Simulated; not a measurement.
# NaSrGaSiHRuO2: a short molecular-dynamics run

What does NaSrGaSiHRuO2 do over 30 steps of 0.5 fs under a Langevin thermostat and barostat at 1200 K and 10 GPa? The cell is a stack of thin films of 8 atoms, taken as it stands, without a relaxation.

Program: an electronic-structure code. Level of theory: DFT PBE, plane waves, PAW, scalar-relativistic, no spin polarisation. These are calculated values, not measurements.

### Step 1. The starting structure

The cell holds 8 atoms (GaHNaO2RuSiSr): a = 3.559 Å, b = 5.352 Å, c = 6.730 Å, α = 89.77°, β = 89.37°, γ = 91.85°.

Structure file:

```cif
data_structure
_symmetry_space_group_name_H-M 'P 1'
_symmetry_Int_Tables_number 1
_cell_length_a 3.5589
_cell_length_b 5.3515
_cell_length_c 6.7298
_cell_angle_alpha 89.771
_cell_angle_beta 89.368
_cell_angle_gamma 91.845
_cell_volume 128.10
loop_
_atom_site_label
_atom_site_type_symbol
_atom_site_fract_x
_atom_site_fract_y
_atom_site_fract_z
_atom_site_occupancy
Ru1 Ru 0.66084 0.32738 0.24644 1
Na1 Na 0.13981 0.80706 0.24987 1
O1 O 0.64347 0.58888 0.07578 1
O2 O 0.12880 0.16624 0.09789 1
Sr1 Sr 0.12337 0.77957 0.83168 1
H1 H 0.12799 0.65185 0.44147 1
Si1 Si 0.60546 0.23382 0.64564 1
Ga1 Ga 0.09743 0.33456 0.44356 1
```

### Step 2. Molecular dynamics

Input file input.yaml:

```yaml
crystal:
  lattice:
    - [3.558399, 0.057168, 0.01965]
    - [-0.086434, -5.350796, 0.010928]
    - [0.0373, -0.01372, 6.729637]
  atoms:
    - { symbol: Ru, position: [0.66084, 0.327381, 0.246441] }
    - { symbol: Na, position: [0.139812, 0.807062, 0.249869] }
    - { symbol: O, position: [0.64347, 0.588882, 0.075779] }
    - { symbol: O, position: [0.128803, 0.166237, 0.097895] }
    - { symbol: Sr, position: [0.12337, 0.779569, 0.831678] }
    - { symbol: H, position: [0.12799, 0.651845, 0.44147] }
    - { symbol: Si, position: [0.605464, 0.233821, 0.645636] }
    - { symbol: Ga, position: [0.097426, 0.334556, 0.443563] }
kpoints:
  mp_grid: { grid: [4, 3, 2] }
magnetization:
  spin_polarized: false
scf:
  occupations: { method: cold, width: 0.025 }
hamiltonian:
  pseudopotentials: { kind: paw }
  xc: pbe
basis:
  ecutwfc: 420
md:
  timestep: 0.5
  n_steps: 30
  ensemble: npt_langevin
  temperature: 1200.0
  initial_velocities: maxwell_boltzmann
  seed: 568240
  pressure: 10.0
```

Command:

```bash
$ dft run input.yaml --threads 2 --pin off --max-ram 2560MiB --backend cpu --events-out ev --progress --plain --runs-dir out
```

Standard output (excerpt; [...] marks lines left out):

```text
Warning: md: disabling space-group detection — thermal motion breaks the input geometry's symmetry, so no spatial operation reduces the k-mesh or symmetrises the density; time reversal is kept, so that k and −k are solved as one point where they differ and the mesh holds both, and exact [...]
Warning: RAYON_NUM_THREADS=2 ignored (pool sized by the plan → 2); use --threads N
[...]
Pseudopotentials: kind: paw
Pseudopotential: Ru, paw, valence charge 16, recommended cutoff 420 eV (normal), Ru.paw
Pseudopotential: Na, paw, valence charge 9, recommended cutoff 420 eV (normal), Na.paw
Pseudopotential: O, paw, valence charge 6, recommended cutoff 420 eV (normal), O.paw
Pseudopotential: Sr, paw, valence charge 10, recommended cutoff 420 eV (normal), Sr.paw
Pseudopotential: H, paw, valence charge 1, recommended cutoff 420 eV (normal), H.paw
Pseudopotential: Si, paw, valence charge 4, recommended cutoff 420 eV (normal), Si.paw
Pseudopotential: Ga, paw, valence charge 13, recommended cutoff 420 eV (normal), Ga.paw
Functional definition: PBE
[...]
Crystal: 8 atoms, lattice volume = 128.096 Å³
Basis set: ecut = 420 eV (smoothed over ±3.0 %; plane waves to 437.0 eV, density to 1747.9 eV), 2643 PW (Γ), exchange–correlation on 50×80×96 points (8 copies of the dense FFT grid, shifted against one another)
Bands: 41, of which v1, the nominal top of the filled ones, is band 33 counted from 1 (32 counted from 0)
Symmetry: 1 space group operations
k-points: 14 of 24 (time reversal used)
[...]
SCF iter   1: F=—  HF=-16474.152779 eV  |F-HF|=—  |Δ(HF+E_count)|=         —  Δρ=1.09e-2  dr2=1.75e-1  ethr=1.77e-3  ⟨swp⟩=8.0  Hψ=2743  notcnv=0  defer=1
[...]
md step     0: t =     0.00 fs  T =  1050.0 K  F+E_penalty+E_count = -16474.12583776 eV  E_kin = 1.085784 eV  conserved = -16465.54672615 eV  P_inst = 14.8824 GPa  V = 128.0963 Å³  selection 1  (19 SCF iters)
[...]
md step     1: t =     0.50 fs  T =  1079.9 K  F+E_penalty+E_count = -16474.22687229 eV  E_kin = 1.116744 eV  conserved = -16465.54703372 eV  P_inst = 14.8643 GPa  V = 128.0963 Å³  selection 1  (15 SCF iters)
Crystal: 8 atoms, lattice volume = 128.100 Å³
[...]
SCF iter   1: F=—  HF=-16474.336666 eV  |F-HF|=—  |Δ(HF+E_count)|=         —  Δρ=2.10e-3  dr2=4.07e-3  ethr=6.03e-6  ⟨swp⟩=2.9  Hψ=2980  notcnv=0
```

### Step 3. The output, continued

Output, continued (excerpt; [...] marks lines left out):

```text
[...]
SCF iter   2: F=—  HF=-16474.336508 eV  |F-HF|=—  |Δ(HF+E_count)|=   1.58e-4  S|Δr|=    0.00e0  Δρ=2.19e-3  dr2=2.84e-3  ethr=6.03e-6  ⟨swp⟩=2.0  Hψ=1057  notcnv=0
[...]
md step     2: t =     1.00 fs  T =  1178.3 K  F+E_penalty+E_count = -16474.33586467 eV  E_kin = 1.218407 eV  conserved = -16465.54746961 eV  P_inst = 14.8761 GPa  V = 128.1004 Å³  selection 1  (15 SCF iters)
[...]
md step     9: t =     4.50 fs  T =  1887.6 K  F+E_penalty+E_count = -16475.05463662 eV  E_kin = 1.951889 eV  conserved = -16465.54772322 eV  P_inst = 14.3564 GPa  V = 128.4967 Å³  selection 1  (11 SCF iters)
[...]
md step    16: t =     8.00 fs  T =  2370.7 K  F+E_penalty+E_count = -16475.67397054 eV  E_kin = 2.451461 eV  conserved = -16465.54902439 eV  P_inst = 12.1818 GPa  V = 129.4236 Å³  selection 1  (12 SCF iters)
[...]
  atom   4  O      0.07866724    -0.17506078    -0.62871764
  atom   5  Sr    -0.81391505    -0.53434208     1.74327670
  atom   6  H      0.64369314     0.76120092    -1.79014429
  atom   7  Si     1.22622014     0.83428722     0.46338603
  atom   8  Ga    -0.10472396    -1.38247409     1.04523140
[...]
--- Stress (GPa, compression-positive) ---
        7.101056       2.270741      -0.018535
        2.270743       2.927886      -0.494597
       -0.018533      -0.494603       9.131055
  P = ⅓ Tr σ = 6.3867 GPa (63.867 kbar)
--- MD trajectory: 30 steps, t = 0.0 → 15.0 fs ---
  final state: T = 2276.9 K   F+E_penalty+E_count = -16476.02177834 eV   E_kin = 2.354476 eV
  conserved energy: peak-to-peak 2.404e-3 eV (3.005e-4 eV/atom) over 15.0 fs
  cell: V = 131.2424 Å³ at the end; means of 31 rows, the approach among them: V = 129.3875 Å³, P_inst = 12.2961 GPa
  mean static stress (GPa): xx 13.5847  yy 5.1152  zz 13.1177  yz 2.3359  xz 4.7811  xy -0.5849
  the result is of one more SCF, on plane waves selected at the last cell: its energy does not rank with the rows'
```

It took 4.5 min on 2 threads of an Arm CPU, shared host; peak memory 0.47 GiB.

### Step 4. Frames and traces

One step in 2; energies are changes from step 0; msd is the mean square displacement from the start, the centre of mass held:

```csv
time (fs),T (K),potential energy change (meV/atom),conserved energy change (meV/atom),volume (Å³/atom),pressure (GPa),msd H (Å²),msd Ga (Å²),msd O (Å²),msd Ru (Å²)
0.0,1050,0.0,0.00,16.01,14.9,0.000,0.000,0.000,0.000
1.0,1178,-26.3,-0.09,16.01,14.9,0.003,0.000,0.000,0.000
2.0,1444,-55.6,-0.19,16.02,14.9,0.016,0.000,0.000,0.000
3.0,1584,-82.8,-0.20,16.03,14.7,0.045,0.000,0.001,0.001
4.0,1790,-105.7,-0.16,16.05,14.5,0.094,0.001,0.001,0.001
5.0,1932,-126.9,-0.09,16.08,14.1,0.163,0.002,0.002,0.002
6.0,2000,-150.2,-0.11,16.11,13.5,0.254,0.003,0.003,0.003
7.0,2201,-174.0,-0.20,16.14,12.9,0.372,0.004,0.004,0.004
8.0,2371,-193.5,-0.29,16.18,12.2,0.518,0.006,0.005,0.005
9.0,2557,-204.0,-0.28,16.21,11.7,0.694,0.008,0.007,0.006
10.0,2496,-205.8,-0.20,16.24,11.1,0.895,0.010,0.010,0.007
11.0,2285,-203.1,-0.10,16.28,10.5,1.097,0.013,0.013,0.009
12.0,2121,-202.6,-0.01,16.31,10.0,1.277,0.016,0.016,0.010
13.0,2110,-207.9,0.00,16.34,9.5,1.428,0.020,0.020,0.012
14.0,2154,-219.8,-0.04,16.37,8.9,1.558,0.024,0.024,0.014
15.0,2277,-237.0,-0.09,16.41,8.3,1.653,0.028,0.029,0.017
```

time (fs), T (K) and a bar:
```
      0.0       1050 
      0.5       1080 #
      1.5       1384 #######
      2.0       1444 ########
      2.5       1552 ##########
      3.5       1705 #############
      4.0       1790 ###############
      4.5       1888 #################
      5.0       1932 ##################
      6.0       2000 ###################
      6.5       2074 ####################
      7.0       2201 #######################
      8.0       2371 ##########################
      8.5       2464 ############################
      9.0       2557 ##############################
     10.0       2496 #############################
     10.5       2388 ###########################
     11.0       2285 #########################
     11.5       2138 ######################
     12.5       2110 #####################
     13.0       2110 #####################
     13.5       2172 ######################
     14.5       2204 #######################
     15.0       2277 ########################
```

### Step 5. Frames from the trajectory

Extended XYZ, with forces in eV/Å:

```xyz
8
Lattice="3.559 0.057 0.020 -0.086 -5.351 0.011 0.037 -0.014 6.730" Properties=species:S:1:pos:R:3:forces:R:3 pbc="T T T" time_fs=2.0 T=1444 dE=-0.4450
Ru    2.343   -1.720    1.663   -3.794    1.980   -5.753
Na    0.436   -4.325    1.688    0.107   -1.118   -0.783
O     2.234   -3.115    0.527   -0.229   -2.317   -1.157
O     0.441   -0.892    0.680   -0.748    0.358    0.244
Sr    0.388   -4.169    5.612   -0.062    0.304   -0.241
H     0.459   -3.411    3.069    0.210    0.191    1.799
Si    2.153   -1.220    4.363   -0.378    0.753    0.796
Ga    0.343   -1.797    3.000    4.894   -0.152    5.095
8
Lattice="3.561 0.057 0.020 -0.086 -5.355 0.011 0.037 -0.014 6.735" Properties=species:S:1:pos:R:3:forces:R:3 pbc="T T T" time_fs=4.0 T=1790 dE=-0.8454
Ru    2.355   -1.724    1.648   -3.269    1.956   -5.279
Na    0.436   -4.343    1.684    0.100   -0.381    0.233
O     2.226   -3.127    0.522   -0.271   -2.266   -1.114
O     0.431   -0.901    0.699   -0.789    0.355    0.124
Sr    0.375   -4.165    5.617   -0.037    0.267   -0.200
H     0.506   -3.335    3.229    0.301   -1.207    0.905
Si    2.148   -1.218    4.370   -0.160    0.888    0.772
Ga    0.355   -1.805    3.012    4.124    0.388    4.558
8
Lattice="3.564 0.057 0.020 -0.087 -5.360 0.011 0.037 -0.014 6.741" Properties=species:S:1:pos:R:3:forces:R:3 pbc="T T T" time_fs=5.5 T=1935 dE=-1.1061
Ru    2.364   -1.727    1.637   -2.732    1.897   -4.876
Na    0.435   -4.360    1.684    0.110    0.005    0.673
O     2.220   -3.142    0.517   -0.303   -2.133   -1.004
O     0.424   -0.905    0.714   -0.829    0.341    0.022
Sr    0.365   -4.164    5.623   -0.025    0.244   -0.093
H     0.551   -3.302    3.370    0.321   -1.670    0.597
Si    2.145   -1.216    4.377    0.032    0.944    0.704
Ga    0.366   -1.812    3.025    3.426    0.373    3.977
8
Lattice="3.569 0.057 0.020 -0.087 -5.367 0.011 0.037 -0.014 6.750" Properties=species:S:1:pos:R:3:forces:R:3 pbc="T T T" time_fs=7.5 T=2221 dE=-1.4781
Ru    2.374   -1.729    1.623   -2.082    1.624   -4.196
Na    0.432   -4.386    1.689    0.130    0.360    0.980
O     2.214   -3.167    0.509   -0.304   -1.872   -0.826
O     0.412   -0.909    0.731   -0.766    0.280   -0.122
Sr    0.353   -4.164    5.630   -0.051    0.144    0.273
H     0.642   -3.319    3.585    0.194   -1.005   -0.063
Si    2.142   -1.210    4.386    0.293    0.976    0.582
Ga    0.383   -1.821    3.044    2.587   -0.507    3.372
8
Lattice="3.574 0.057 0.020 -0.087 -5.375 0.011 0.037 -0.014 6.760" Properties=species:S:1:pos:R:3:forces:R:3 pbc="T T T" time_fs=9.5 T=2588 dE=-1.6479
Ru    2.381   -1.731    1.608   -1.619    1.255   -3.441
Na    0.431   -4.408    1.698    0.141    0.548    1.072
O     2.206   -3.196    0.498   -0.302   -1.522   -0.648
O     0.399   -0.915    0.746   -0.542    0.109   -0.193
Sr    0.339   -4.162    5.638   -0.221   -0.181    1.077
H     0.762   -3.372    3.803    0.168    0.067   -1.218
Si    2.141   -1.205    4.395    0.556    0.955    0.486
Ga    0.403   -1.829    3.066    1.818   -1.231    2.866
8
Lattice="3.578 0.057 0.020 -0.087 -5.380 0.011 0.038 -0.014 6.767" Properties=species:S:1:pos:R:3:forces:R:3 pbc="T T T" time_fs=11.0 T=2285 dE=-1.6245
Ru    2.386   -1.731    1.596   -1.316    0.971   -2.787
Na    0.433   -4.423    1.706    0.146    0.652    1.068
O     2.202   -3.223    0.489   -0.334   -1.269   -0.521
O     0.388   -0.919    0.759   -0.372    0.055   -0.342
Sr    0.329   -4.161    5.645   -0.523   -0.530    1.849
H     0.857   -3.402    3.942    0.436    0.612   -1.974
Si    2.141   -1.200    4.401    0.740    0.879    0.383
Ga    0.418   -1.835    3.082    1.222   -1.370    2.325
8
Lattice="3.583 0.058 0.020 -0.087 -5.388 0.011 0.038 -0.014 6.776" Properties=species:S:1:pos:R:3:forces:R:3 pbc="T T T" time_fs=13.0 T=2110 dE=-1.6631
Ru    2.391   -1.730    1.581   -1.030    0.408   -2.194
Na    0.437   -4.446    1.719    0.154    0.770    1.031
O     2.196   -3.260    0.476   -0.345   -0.831   -0.241
O     0.374   -0.922    0.775   -0.161    0.030   -0.534
Sr    0.317   -4.160    5.653   -0.837   -0.727    2.192
H     0.991   -3.411    4.049    0.726    0.931   -2.319
Si    2.142   -1.191    4.408    0.990    0.818    0.402
Ga    0.438   -1.842    3.105    0.503   -1.398    1.663
8
Lattice="3.587 0.058 0.020 -0.087 -5.394 0.011 0.038 -0.014 6.784" Properties=species:S:1:pos:R:3:forces:R:3 pbc="T T T" time_fs=15.0 T=2277 dE=-1.8959
Ru    2.396   -1.728    1.564   -0.875    0.049   -1.803
Na    0.441   -4.467    1.736    0.160    0.864    0.991
O     2.189   -3.302    0.462   -0.315   -0.417   -0.022
O     0.362   -0.921    0.787    0.079   -0.175   -0.629
Sr    0.305   -4.161    5.660   -0.814   -0.534    1.743
H     1.136   -3.381    4.069    0.644    0.761   -1.790
Si    2.144   -1.182    4.416    1.226    0.834    0.463
Ga    0.455   -1.848    3.130   -0.105   -1.382    1.045
```

### Step 6. What came out

| quantity | value |
| --- | --- |
| length | 30 steps of 0.5 fs |
| temperature, first and last step | 1050 and 2277 K |
| temperature, second half | mean 2291 K, from 2110 to 2588 K |
| potential energy, second half | -207 meV/atom from the start |
| largest change of the conserved energy | 0.30 meV/atom |
| volume, first and last step | 16.01 and 16.41 Å³/atom |
| mean square displacement, second half | H 1.1, Ga 0.015, O 0.015, Ru 0.010 Å² |

In words: Against a set 1200 K the second half averages 2291 K with a spread of 160 K (in equilibrium 8 atoms would scatter by about 346 K, over a far longer run). The conserved energy strays from its start by at most 0.30 meV/atom, 0.1 % of the mean kinetic energy, which is good for a step of 0.5 fs. By the end 1 of 8 atoms (1 H) stand more than 70 % of a neighbour distance (1.81 Å) from where they began, which a hop or a large turn of a group can both give. The volume changes by +2.5 % from first to last step, and is still moving at the end, so it is no equilibrium value. Settings off the usual here: scf.occupations.method, scf.occupations.width. Averages from a run of 15 fs with 8 atoms are rough. The nuclei move classically, without zero-point motion, which matters most for hydrogen. The k-mesh is coarse.
